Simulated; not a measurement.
# CrCdB3: a trial structure relaxed, part 2 of 3

Where does CrCdB3 go from the start given, tetragonal perovskite type (P4mm, No. 99)?

DFT PBE, scalar-relativistic, plane waves, PAW. The steps go on from the part before.

### 3 Rough relaxation on the coarse mesh

The input, input.yaml:

```yaml
crystal:
  lattice:
    - [3.6009433854, 0.0, 0.0]
    - [0.0, 3.6009433854, 0.0]
    - [0.0, 0.0, 3.6460679893]
  atoms:
    - { symbol: Cr, position: [0.5, 0.5, 0.515] }
    - { symbol: Cd, position: [0.0, 0.0, 0.0] }
    - { symbol: B, position: [0.5, 0.5, 0.975] }
    - { symbol: B, position: [0.0, 0.5, 0.485] }
    - { symbol: B, position: [0.5, 0.0, 0.485] }
basis:
  ecutwfc: 420
kpoints:
  mp_grid: { grid: [6, 6, 6] }
hamiltonian:
  xc: pbe
scf:
  occupations: { method: gaussian, width: 0.1 }
  lower_state_search: "off"
output:
  forces: true
  stress: true
  eigenvalues: true
relax:
  adjacent_minimum: "off"
  f_tol: 0.04
  max_steps: 70
  cell: { stress_tol: 0.4 }
```

Command:

```sh
$ dft run input.yaml --threads 1 --pin off --max-ram 2560MiB --backend cpu --events-out ev --progress --plain --runs-dir out
```

Standard output:

```text
Warning: RAYON_NUM_THREADS=1 ignored (pool sized by the plan → 1); use --threads N
Engine: dft, aarch64-unknown-linux-gnu
Pseudopotentials: kind: paw
Pseudopotential: Cr, paw, valence charge 14, recommended cutoff 420 eV (normal), Cr.paw
Pseudopotential: Cd, paw, valence charge 20, recommended cutoff 420 eV (normal), Cd.paw
Pseudopotential: B, paw, valence charge 3, recommended cutoff 420 eV (normal), B.paw
Functional definition: PBE
  parameter kappa = 0.804
  parameter beta = 0.06672455060314922
  exchange = pbe_x(kappa = kappa, mu = beta*pi^2/3)
  correlation = pbe_c(beta = beta)
Crystal: 5 atoms, lattice volume = 47.278 Å³
Basis set: ecut = 420 eV, 933 PW (Γ), exchange–correlation on 50×50×50 points (8 copies of the dense FFT grid, shifted against one another)
Bands: 27, of which v1, the nominal top of the filled ones, is band 22 counted from 1 (21 counted from 0)
Symmetry: 8 space group operations
Space group: P4mm (ITA 99), of the structure as read, at distance tolerance 3.6e-5 Å
k-points: 40 of 216 (time reversal used)
Non-local potential: Cr, projectors of the file, l = 0: 3, l = 1: 2, l = 2: 3, l = 3: 1
Non-local potential: Cd, projectors of the file, l = 0: 3, l = 1: 2, l = 2: 2, l = 3: 1
Non-local potential: B, projectors of the file, l = 0: 2, l = 1: 2, l = 2: 1
PAW form: soft (Blöchl's): semilocal exchange-correlation on the pseudo side does not see the compensation charge
PAW one-centre angular grid: Cr, 590 points (default); XC on 64 Gauss nodes
PAW one-centre angular grid: Cd, 590 points (default); XC on 64 Gauss nodes
PAW one-centre angular grid: B, 110 points (default); XC on 64 Gauss nodes
Initial density: superposition of atomic densities (neutral atoms: chi_scale 0, normalization atom), corrected by the library's trained network
Initial wavefunctions: pseudopotential atomic-orbital guess
Functional: x = pbe(κ = 0.804, μ = 0.2195149727645171), c = pbe(β = 0.06672455060314922)
SCF iter   1: F=—  HF=-12092.106213 eV  |F-HF|=—  |Δ(HF+E_count)|=         —  Δρ=1.23e-2  dr2=1.02e-1  ethr=1.77e-3  ⟨swp⟩=5.0  Hψ=3810  notcnv=0
preconditioner: auto → Kerker (q_TF=auto, 2.686 Å⁻¹)  [metal: Δε(μ)=0.038 eV  Ē_g=9.407 eV  σ=0.100 eV  W_gap=0.21  n_scr=18 (ndim 8)  ℏωp=28.1 eV  f_vac=0.000  D(μ)=2.72/eV (n_scr^D=26)]
SCF iter   2: F=—  HF=-12092.100158 eV  |F-HF|=—  |Δ(HF+E_count)|=   6.06e-3  Δρ=6.69e-3  dr2=3.58e-2  ethr=2.37e-4  ⟨swp⟩=1.7  Hψ=1453  notcnv=0  defer=17
SCF iter   3: F=—  HF=-12092.094751 eV  |F-HF|=—  |Δ(HF+E_count)|=   5.41e-3  Δρ=1.07e-3  dr2=1.03e-3  ethr=8.33e-5  ⟨swp⟩=1.8  Hψ=1191  notcnv=0  defer=18
SCF iter   4: F=—  HF=-12092.094647 eV  |F-HF|=—  |Δ(HF+E_count)|=   1.04e-4  Δρ=4.68e-4  dr2=7.72e-5  ethr=2.38e-6  ⟨swp⟩=2.0  Hψ=1269  notcnv=0  defer=18
SCF iter   5: F=—  HF=-12092.094601 eV  |F-HF|=—  |Δ(HF+E_count)|=   4.60e-5  Δρ=7.68e-5  dr2=3.35e-6  ethr=1.79e-7  ⟨swp⟩=2.3  Hψ=1376  notcnv=0  defer=18
SCF iter   6: F=—  HF=-12092.094601 eV  |F-HF|=—  |Δ(HF+E_count)|=   5.39e-7  Δρ=3.24e-5  dr2=2.99e-7  ethr=7.79e-9  ⟨swp⟩=2.0  Hψ=1857  notcnv=0  defer=18
SCF iter   7: F=-12092.094601 eV  HF=-12092.094601 eV  |F-HF|=2.05e-8  |Δ(HF+E_count)|=  5.95e-10  Δρ=1.10e-5  dr2=3.49e-8  ethr=2.33e-10  ⟨swp⟩=7.3  Hψ=3964  notcnv=0
SCF 1 converged in 7 iterations: F = -12092.094601 eV  dr2 = 3.49e-8
relax step   1: F+E_penalty+E_count = -12092.09460119 eV  Δ(F+E_penalty+E_count) = +0.000e0 eV  max|allowed force component| = 5.161e0 eV/Å  Δτ_max = 0.0000 Å  P = +60.028 GPa  Ω = 47.278 Å³  (7 SCF iters, dr2 threshold 1.00e-7 eV, accepted)
[... from here on, the SCF cycles and remarks between the steps are left out ...]
relax step   2: F+E_penalty+E_count = -12093.94373419 eV  Δ(F+E_penalty+E_count) = -1.849e0 eV  max|allowed force component| = 3.143e0 eV/Å  Δτ_max = 0.0262 Å  P = +21.476 GPa  Ω = 54.538 Å³  energy of the carried Pulay correction = -9.441e-3 eV  (8 SCF iters, dr2 threshold 5.00e-7 eV, accepted)
relax step   3: F+E_penalty+E_count = -12094.46377728 eV  Δ(F+E_penalty+E_count) = -5.200e-1 eV  max|allowed force component| = 1.519e0 eV/Å  Δτ_max = 0.0323 Å  P = +4.722 GPa  Ω = 59.529 Å³  energy of the carried Pulay correction = -1.519e-2 eV  (7 SCF iters, dr2 threshold 5.00e-7 eV, accepted)
relax step   4: F+E_penalty+E_count = -12094.53755920 eV  Δ(F+E_penalty+E_count) = -7.378e-2 eV  max|allowed force component| = 7.397e-1 eV/Å  Δτ_max = 0.0318 Å  P = +0.038 GPa  Ω = 61.270 Å³  energy of the carried Pulay correction = -1.708e-2 eV  (6 SCF iters, dr2 threshold 5.00e-7 eV, accepted)
relax step   5: F+E_penalty+E_count = -12094.57922879 eV  Δ(F+E_penalty+E_count) = -4.167e-2 eV  max|allowed force component| = 3.785e-1 eV/Å  Δτ_max = 0.0598 Å  P = -1.126 GPa  Ω = 61.731 Å³  energy of the carried Pulay correction = -1.757e-2 eV  (6 SCF iters, dr2 threshold 5.00e-7 eV, accepted)
relax step   6: F+E_penalty+E_count = -12094.79723081 eV  Δ(F+E_penalty+E_count) = -2.180e-1 eV  max|allowed force component| = 2.139e0 eV/Å  Δτ_max = 0.1954 Å  P = -1.693 GPa  Ω = 62.091 Å³  energy of the carried Pulay correction = -1.794e-2 eV  (7 SCF iters, dr2 threshold 5.00e-7 eV, accepted)
relax step   7: F+E_penalty+E_count = -12094.99014092 eV  Δ(F+E_penalty+E_count) = -1.929e-1 eV  max|allowed force component| = 2.768e0 eV/Å  Δτ_max = 0.1953 Å  P = +0.172 GPa  Ω = 61.802 Å³  energy of the carried Pulay correction = -1.764e-2 eV  (7 SCF iters, dr2 threshold 5.00e-7 eV, accepted)
relax step   8: F+E_penalty+E_count = -12095.17704334 eV  Δ(F+E_penalty+E_count) = -1.869e-1 eV  max|allowed force component| = 1.589e0 eV/Å  Δτ_max = 0.1952 Å  P = +9.660 GPa  Ω = 56.552 Å³  energy of the carried Pulay correction = -1.183e-2 eV  (8 SCF iters, dr2 threshold 5.00e-7 eV, accepted)
relax step   9: F+E_penalty+E_count = -12095.41815833 eV  Δ(F+E_penalty+E_count) = -2.411e-1 eV  max|allowed force component| = 6.761e-1 eV/Å  Δτ_max = 0.1222 Å  P = +0.967 GPa  Ω = 58.643 Å³  energy of the carried Pulay correction = -1.421e-2 eV  (7 SCF iters, dr2 threshold 5.00e-7 eV, accepted)
relax step  10: F+E_penalty+E_count = -12095.55620890 eV  Δ(F+E_penalty+E_count) = -1.381e-1 eV  max|allowed force component| = 4.569e-1 eV/Å  Δτ_max = 0.0602 Å  P = -2.533 GPa  Ω = 58.085 Å³  energy of the carried Pulay correction = -1.358e-2 eV  (7 SCF iters, dr2 threshold 5.00e-7 eV, accepted)
relax step  11: F+E_penalty+E_count = -12095.87890003 eV  Δ(F+E_penalty+E_count) = -3.227e-1 eV  max|allowed force component| = 1.073e0 eV/Å  Δτ_max = 0.1786 Å  P = -3.029 GPa  Ω = 53.657 Å³  energy of the carried Pulay correction = -8.367e-3 eV  (7 SCF iters, dr2 threshold 5.00e-7 eV, accepted)
relax step  12: F+E_penalty+E_count = -12095.94707817 eV  Δ(F+E_penalty+E_count) = -6.818e-2 eV  max|allowed force component| = 1.834e0 eV/Å  Δτ_max = 0.1722 Å  P = +2.766 GPa  Ω = 49.772 Å³  energy of the carried Pulay correction = -3.402e-3 eV  (8 SCF iters, dr2 threshold 5.00e-7 eV, accepted)
relax step  13: F+E_penalty+E_count = -12095.98195501 eV  Δ(F+E_penalty+E_count) = -3.488e-2 eV  max|allowed force component| = 4.992e-1 eV/Å  Δτ_max = 0.1144 Å  P = -1.983 GPa  Ω = 52.630 Å³  energy of the carried Pulay correction = -7.091e-3 eV  (7 SCF iters, dr2 threshold 5.00e-7 eV, accepted)
relax step  14: F+E_penalty+E_count = -12096.07809076 eV  Δ(F+E_penalty+E_count) = -9.614e-2 eV  max|allowed force component| = 2.273e-1 eV/Å  Δτ_max = 0.0716 Å  P = +0.318 GPa  Ω = 50.910 Å³  energy of the carried Pulay correction = -4.897e-3 eV  (6 SCF iters, dr2 threshold 5.00e-7 eV, accepted)
relax step  15: F+E_penalty+E_count = -12095.85602347 eV  Δ(F+E_penalty+E_count) = +2.221e-1 eV  max|allowed force component| = 2.055e0 eV/Å  Δτ_max = 0.1011 Å  P = +8.214 GPa  Ω = 47.953 Å³  energy of the carried Pulay correction = -9.381e-4 eV  (7 SCF iters, dr2 threshold 5.00e-7 eV, rejected (line search))
relax step  16: F+E_penalty+E_count = -12096.12102541 eV  Δ(F+E_penalty+E_count) = -4.293e-2 eV  max|allowed force component| = 3.199e-1 eV/Å  Δτ_max = 0.0413 Å  P = +0.280 GPa  Ω = 50.466 Å³  energy of the carried Pulay correction = -4.318e-3 eV  (9 SCF iters, accepted)
relax step  17: F+E_penalty+E_count = -12096.14560253 eV  Δ(F+E_penalty+E_count) = -2.458e-2 eV  max|allowed force component| = 2.052e-1 eV/Å  Δτ_max = 0.0171 Å  P = +0.077 GPa  Ω = 50.034 Å³  energy of the carried Pulay correction = -3.749e-3 eV  (6 SCF iters, dr2 threshold 5.00e-7 eV, accepted)
relax step  18: F+E_penalty+E_count = -12096.14543786 eV  Δ(F+E_penalty+E_count) = +1.647e-4 eV  max|allowed force component| = 3.413e-1 eV/Å  Δτ_max = 0.0287 Å  P = +0.791 GPa  Ω = 50.020 Å³  energy of the carried Pulay correction = -3.730e-3 eV  (6 SCF iters, dr2 threshold 5.00e-7 eV, rejected (line search))
relax step  19: F+E_penalty+E_count = -12096.15026907 eV  Δ(F+E_penalty+E_count) = -4.667e-3 eV  max|allowed force component| = 1.937e-2 eV/Å  Δτ_max = 0.0149 Å  P = -0.058 GPa  Ω = 50.132 Å³  energy of the carried Pulay correction = -3.878e-3 eV  (7 SCF iters, accepted)
relax step  20: F+E_penalty+E_count = -12096.31991915 eV  Δ(F+E_penalty+E_count) = -1.697e-1 eV  max|allowed force component| = 2.825e-2 eV/Å  Δτ_max = 0.0000 Å  P = +3.766 GPa  Ω = 50.132 Å³  stress off target by 1.05e1 GPa  SCF on the basis re-selected at this cell (its energy is not comparable with the rows above)  (7 SCF iters)
relax step  21: F+E_penalty+E_count = -12096.36209682 eV  Δ(F+E_penalty+E_count) = -4.218e-2 eV  max|allowed force component| = 1.221e-1 eV/Å  Δτ_max = 0.0068 Å  P = +1.711 GPa  Ω = 50.671 Å³  energy of the carried Pulay correction = -6.717e-4 eV  (6 SCF iters, dr2 threshold 5.00e-7 eV, accepted)
relax step  22: F+E_penalty+E_count = -12096.42224388 eV  Δ(F+E_penalty+E_count) = -6.015e-2 eV  max|allowed force component| = 1.033e-1 eV/Å  Δτ_max = 0.0176 Å  P = +2.109 GPa  Ω = 50.671 Å³  energy of the carried Pulay correction = -6.615e-4 eV  (6 SCF iters, dr2 threshold 5.00e-7 eV, accepted)
relax step  23: F+E_penalty+E_count = -12096.50892845 eV  Δ(F+E_penalty+E_count) = -8.668e-2 eV  max|allowed force component| = 1.906e-1 eV/Å  Δτ_max = 0.0231 Å  P = +1.389 GPa  Ω = 51.110 Å³  energy of the carried Pulay correction = -1.238e-3 eV  (6 SCF iters, dr2 threshold 5.00e-7 eV, accepted)
relax step  24: F+E_penalty+E_count = -12096.63630581 eV  Δ(F+E_penalty+E_count) = -1.274e-1 eV  max|allowed force component| = 2.981e-1 eV/Å  Δτ_max = 0.0363 Å  P = +2.447 GPa  Ω = 51.250 Å³  energy of the carried Pulay correction = -1.418e-3 eV  (7 SCF iters, dr2 threshold 5.00e-7 eV, accepted)
relax step  25: F+E_penalty+E_count = -12096.78419164 eV  Δ(F+E_penalty+E_count) = -1.479e-1 eV  max|allowed force component| = 2.516e-1 eV/Å  Δτ_max = 0.0402 Å  P = +3.339 GPa  Ω = 51.554 Å³  energy of the carried Pulay correction = -1.839e-3 eV  (7 SCF iters, dr2 threshold 5.00e-7 eV, accepted)
relax step  26: F+E_penalty+E_count = -12096.91365635 eV  Δ(F+E_penalty+E_count) = -1.295e-1 eV  max|allowed force component| = 9.919e-2 eV/Å  Δτ_max = 0.0489 Å  P = +3.476 GPa  Ω = 52.291 Å³  energy of the carried Pulay correction = -2.966e-3 eV  (6 SCF iters, dr2 threshold 5.00e-7 eV, accepted)
relax step  27: F+E_penalty+E_count = -12096.99063765 eV  Δ(F+E_penalty+E_count) = -7.698e-2 eV  max|allowed force component| = 1.407e-1 eV/Å  Δτ_max = 0.0247 Å  P = +1.319 GPa  Ω = 53.183 Å³  energy of the carried Pulay correction = -4.489e-3 eV  (6 SCF iters, dr2 threshold 5.00e-7 eV, accepted)
relax step  28: F+E_penalty+E_count = -12096.98175263 eV  Δ(F+E_penalty+E_count) = +8.885e-3 eV  max|allowed force component| = 3.444e-1 eV/Å  Δτ_max = 0.0631 Å  P = -2.571 GPa  Ω = 54.871 Å³  energy of the carried Pulay correction = -7.918e-3 eV  (7 SCF iters, dr2 threshold 5.00e-7 eV, rejected (line search))
relax step  29: F+E_penalty+E_count = -12097.01065990 eV  Δ(F+E_penalty+E_count) = -2.002e-2 eV  max|allowed force component| = 8.025e-2 eV/Å  Δτ_max = 0.0112 Å  P = +0.603 GPa  Ω = 53.355 Å³  energy of the carried Pulay correction = -4.800e-3 eV  (9 SCF iters, accepted)
relax step  30: F+E_penalty+E_count = -12097.01370360 eV  Δ(F+E_penalty+E_count) = -3.044e-3 eV  max|allowed force component| = 5.541e-3 eV/Å  Δτ_max = 0.0080 Å  P = -0.062 GPa  Ω = 53.491 Å³  energy of the carried Pulay correction = -5.051e-3 eV  (6 SCF iters, dr2 threshold 5.00e-7 eV, accepted)
relax step  31: F+E_penalty+E_count = -12097.18163647 eV  Δ(F+E_penalty+E_count) = -1.679e-1 eV  max|allowed force component| = 9.676e-2 eV/Å  Δτ_max = 0.0000 Å  P = +3.353 GPa  Ω = 53.491 Å³  stress off target by 9.41e0 GPa  SCF on the basis re-selected at this cell (its energy is not comparable with the rows above)  (8 SCF iters)
relax step  32: F+E_penalty+E_count = -12097.24836820 eV  Δ(F+E_penalty+E_count) = -6.673e-2 eV  max|allowed force component| = 6.419e-2 eV/Å  Δτ_max = 0.0178 Å  P = +2.676 GPa  Ω = 54.229 Å³  energy of the carried Pulay correction = -9.201e-4 eV  (6 SCF iters, dr2 threshold 5.00e-7 eV, accepted)
relax step  33: F+E_penalty+E_count = -12097.30693434 eV  Δ(F+E_penalty+E_count) = -5.857e-2 eV  max|allowed force component| = 7.585e-2 eV/Å  Δτ_max = 0.0153 Å  P = +0.874 GPa  Ω = 55.308 Å³  energy of the carried Pulay correction = -2.444e-3 eV  (7 SCF iters, dr2 threshold 5.00e-7 eV, accepted)
relax step  34: F+E_penalty+E_count = -12097.33433185 eV  Δ(F+E_penalty+E_count) = -2.740e-2 eV  max|allowed force component| = 1.301e-1 eV/Å  Δτ_max = 0.0258 Å  P = +1.869 GPa  Ω = 55.854 Å³  energy of the carried Pulay correction = -3.296e-3 eV  (7 SCF iters, dr2 threshold 5.00e-7 eV, accepted)
relax step  35: F+E_penalty+E_count = -12097.33379981 eV  Δ(F+E_penalty+E_count) = +5.320e-4 eV  max|allowed force component| = 2.145e-1 eV/Å  Δτ_max = 0.0301 Å  P = -2.402 GPa  Ω = 58.207 Å³  energy of the carried Pulay correction = -7.772e-3 eV  (7 SCF iters, dr2 threshold 5.00e-7 eV, accepted)
relax step  36: F+E_penalty+E_count = -12097.34392582 eV  Δ(F+E_penalty+E_count) = -1.013e-2 eV  max|allowed force component| = 2.764e-2 eV/Å  Δτ_max = 0.0022 Å  P = +0.036 GPa  Ω = 57.285 Å³  energy of the carried Pulay correction = -5.857e-3 eV  (7 SCF iters, dr2 threshold 5.00e-7 eV, accepted)
relax step  37: F+E_penalty+E_count = -12097.35838118 eV  Δ(F+E_penalty+E_count) = -1.446e-2 eV  max|allowed force component| = 2.065e-2 eV/Å  Δτ_max = 0.0000 Å  P = +0.221 GPa  Ω = 57.285 Å³  stress off target by 8.16e-1 GPa  SCF on the basis re-selected at this cell (its energy is not comparable with the rows above)  (6 SCF iters)
relax step  38: F+E_penalty+E_count = -12097.35954051 eV  Δ(F+E_penalty+E_count) = -1.159e-3 eV  max|allowed force component| = 3.409e-2 eV/Å  Δτ_max = 0.0079 Å  P = +0.045 GPa  Ω = 57.683 Å³  energy of the carried Pulay correction = -4.479e-4 eV  (6 SCF iters, dr2 threshold 5.00e-7 eV, accepted)
relax step  39: F+E_penalty+E_count = -12097.36005867 eV  Δ(F+E_penalty+E_count) = -5.182e-4 eV  max|allowed force component| = 3.416e-2 eV/Å  Δτ_max = 0.0000 Å  P = +0.041 GPa  Ω = 57.683 Å³  stress off target by 1.42e-1 GPa  SCF on the basis re-selected at this cell (its energy is not comparable with the rows above)  (6 SCF iters)
basis re-selected at this cell: Δ(F+E_penalty+E_count) = -5.182e-4 eV, ΔP = -0.003 GPa vs the last step (what re-selecting the basis moved, of the pressure what is left beyond the Pulay correction that the steps carried, after the strain that the cell walked since its last selection, with what the two solves' SCF thresholds leave and, on support functions, any second-order correction that the steps lacked; it is no measure of the basis error at this ecutwfc). This SCF's stress stands 1.42e-1 GPa from its target on what of the cell is left free (relax.cell.stress_tol is 4.00e-1 GPa) and its largest allowed force component is 3.42e-2 eV/Å (relax.f_tol is 4.00e-2 eV/Å): within both
SCF converged after 6 iterations
Free energy (F): -12097.360059 eV
Harris-Foulkes:  -12097.360059 eV  (|F-HF|=1.27e-11)
Internal energy: -12097.341720 eV  (E = F + TS)
E sigma→0 (E₀):  -12097.350889 eV
Entropy (-TS):   -0.018339 eV (-3.668 meV/atom)
Fermi energy:    12.608375 eV
--- Per-component energies (eV) ---
  E_band       = -607.800227
  E_kinetic    = 994.376124
  E_local      = -5503.192687  (includes V_loc(G=0)·N_el)
  E_nonlocal   = 147.000740
  E_hartree    = 2527.441969
  E_xc         = -412.685283
  E_vxc        = -514.087368  (∫ρ·V_xc dr)
  E_paw        = -5513.520048  (= ΣΔE_a)
  E_vpaw       = -786.781101  (= ΣTr[D̂ρ^β])
  E_aug_tail   = 0.000379  (compensation charges beyond the density's cutoff)
  E_ewald      = -4336.762913
  E_smearing   = -0.018339  (= −TS)
  E_closure    = -0.000000  (closes the sum)
  Σ components = -12097.360059   (vs F -12097.360059, Δ=0.00e0)
--- Forces (eV/Å), atoms counted from 1 ---
  atom   1  Cr     0.00000000     0.00000000     0.02228831
  atom   2  Cd     0.00000000    -0.00000000    -0.01810272
  atom   3  B      0.00000000     0.00000000    -0.03415909
  atom   4  B      0.00000000    -0.00000000     0.01498880
  atom   5  B      0.00000000     0.00000000     0.01498880
  max |Σ_I F_I| component: 4.09e-6 eV/Å
--- Stress (GPa, compression-positive) ---
       -0.009260       0.000000       0.000000
        0.000000      -0.009260       0.000000
        0.000000       0.000000       0.142314
  P = ⅓ Tr σ = 0.0413 GPa (0.413 kbar)
--- Band table (eV; the first three rows and the last of 40) ---
  k-point 0: bands = ["-89.9368", "-58.8514", "-50.9972", "-50.9678", "-50.9678", "-30.2903", "-30.1591", "-30.1591", "-1.5703", "3.3154", "3.6158", "4.3865", "4.3865", "4.6623", "5.7298", "6.0649", "7.7858", "7.7858", "10.1390", "11.0356", "13.3785", "13.3785", "13.5131", "14.3592", "15.8698", "17.9114", "18.7321"]
[... 3 lines left out ...]
--- Relaxed structure (35 steps of the walk, 32 accepted, 4 SCFs on fresh bases) ---
  F+E_penalty+E_count = -12097.36005867 eV   max|allowed force component| = 3.416e-2 eV/Å   (the final SCF, on the basis selected at the relaxed cell)
  cell:  # Å, volume = 57.6831 Å³
    - [2.973521628214288, 1.9179516841273606e-34, 2.99979630595545e-33]
    - [1.3425661788891525e-33, 2.9735216282142876, 0.0]
    - [3.037387738421664e-33, 0.0, 6.523883835894965]
  atoms:
    - { symbol: Cr, position: [0.5, 0.49999999999999994, 0.5925317219284327] }
    - { symbol: Cd, position: [-1.6628521825694574e-33, -1.1324626696829664e-83, -0.11122841871636353] }
    - { symbol: B, position: [0.5, 0.49999999999999994, 1.2478312362113222] }
    - { symbol: B, position: [-1.0845560169557954e-33, 0.49999999999999994, 0.3654327302883038] }
    - { symbol: B, position: [0.5, 2.407704237737165e-68, 0.3654327302883038] }
```

Run time: 4.6 min. Hardware: 1 thread of Arm Neoverse V1, shared host; peak memory 0.38 GiB.

Relaxation path:

| step | E - E(step 1) (eV/cell) | largest force component (eV/Å) | pressure (GPa) | volume (Å³) |
| --- | --- | --- | --- | --- |
| 1 | 0.0000 | 5.1608 | 60.03 | 47.28 |
| 2 | -1.8491 | 3.1426 | 21.48 | 54.54 |
| 3 | -2.3692 | 1.5189 | 4.72 | 59.53 |
| 4 | -2.4430 | 0.7397 | 0.04 | 61.27 |
| 5 | -2.4846 | 0.3785 | -1.13 | 61.73 |
| 6 | -2.7026 | 2.1387 | -1.69 | 62.09 |
| 7 | -2.8955 | 2.7677 | 0.17 | 61.80 |
| 8 | -3.0824 | 1.5893 | 9.66 | 56.55 |
| 9 | -3.3236 | 0.6761 | 0.97 | 58.64 |
| 10 | -3.4616 | 0.4569 | -2.53 | 58.08 |
| 11 | -3.7843 | 1.0731 | -3.03 | 53.66 |
| 12 | -3.8525 | 1.8337 | 2.77 | 49.77 |
| 13 | -3.8874 | 0.4992 | -1.98 | 52.63 |
| 14 | -3.9835 | 0.2273 | 0.32 | 50.91 |
| 15 | -3.7614 | 2.0549 | 8.21 | 47.95 |
| 16 | -4.0264 | 0.3199 | 0.28 | 50.47 |
| 17 | -4.0510 | 0.2052 | 0.08 | 50.03 |
| 18 | -4.0508 | 0.3413 | 0.79 | 50.02 |
| 19 | -4.0557 | 0.0194 | -0.06 | 50.13 |
| 20 | -4.2253 | 0.0283 | 3.77 | 50.13 |
| 21 | -4.2675 | 0.1221 | 1.71 | 50.67 |
| 22 | -4.3276 | 0.1033 | 2.11 | 50.67 |
| 23 | -4.4143 | 0.1906 | 1.39 | 51.11 |
| 24 | -4.5417 | 0.2981 | 2.45 | 51.25 |
| 25 | -4.6896 | 0.2516 | 3.34 | 51.55 |
| 26 | -4.8191 | 0.0992 | 3.48 | 52.29 |
| 27 | -4.8960 | 0.1407 | 1.32 | 53.18 |
| 28 | -4.8872 | 0.3444 | -2.57 | 54.87 |
| 29 | -4.9161 | 0.0802 | 0.60 | 53.36 |
| 30 | -4.9191 | 0.0055 | -0.06 | 53.49 |
| 31 | -5.0870 | 0.0968 | 3.35 | 53.49 |
| 32 | -5.1538 | 0.0642 | 2.68 | 54.23 |
| 33 | -5.2123 | 0.0758 | 0.87 | 55.31 |
| 34 | -5.2397 | 0.1301 | 1.87 | 55.85 |
| 35 | -5.2392 | 0.2145 | -2.40 | 58.21 |
| 36 | -5.2493 | 0.0276 | 0.04 | 57.29 |
| 37 | -5.2638 | 0.0206 | 0.22 | 57.29 |
| 38 | -5.2649 | 0.0341 | 0.04 | 57.68 |
| 39 | -5.2655 | 0.0342 | 0.04 | 57.68 |

Step 1 is the start. Steps 20, 31, 37, 39 each repeat the geometry before them on a plane-wave basis chosen anew, so the energy can jump there without any move. Steps 15, 18, 28 were tried and not accepted.

|  | before | after | change |
| --- | --- | --- | --- |
| a (Å) | 3.601 | 2.974 | -17.4 % |
| b (Å) | 3.601 | 2.974 | -17.4 % |
| c (Å) | 3.646 | 6.524 | +78.9 % |
| volume (Å³/atom) | 9.46 | 11.54 | +22.0 % |
| shortest distance (Å) | 1.677 | 1.673 | -0.2 % |
| space group (0.01 Å) | P4mm | P4mm | same |

The run keeps the 8 symmetry operations of the start, so it could not have lowered the symmetry.

(Continued in part 3 of 3.)
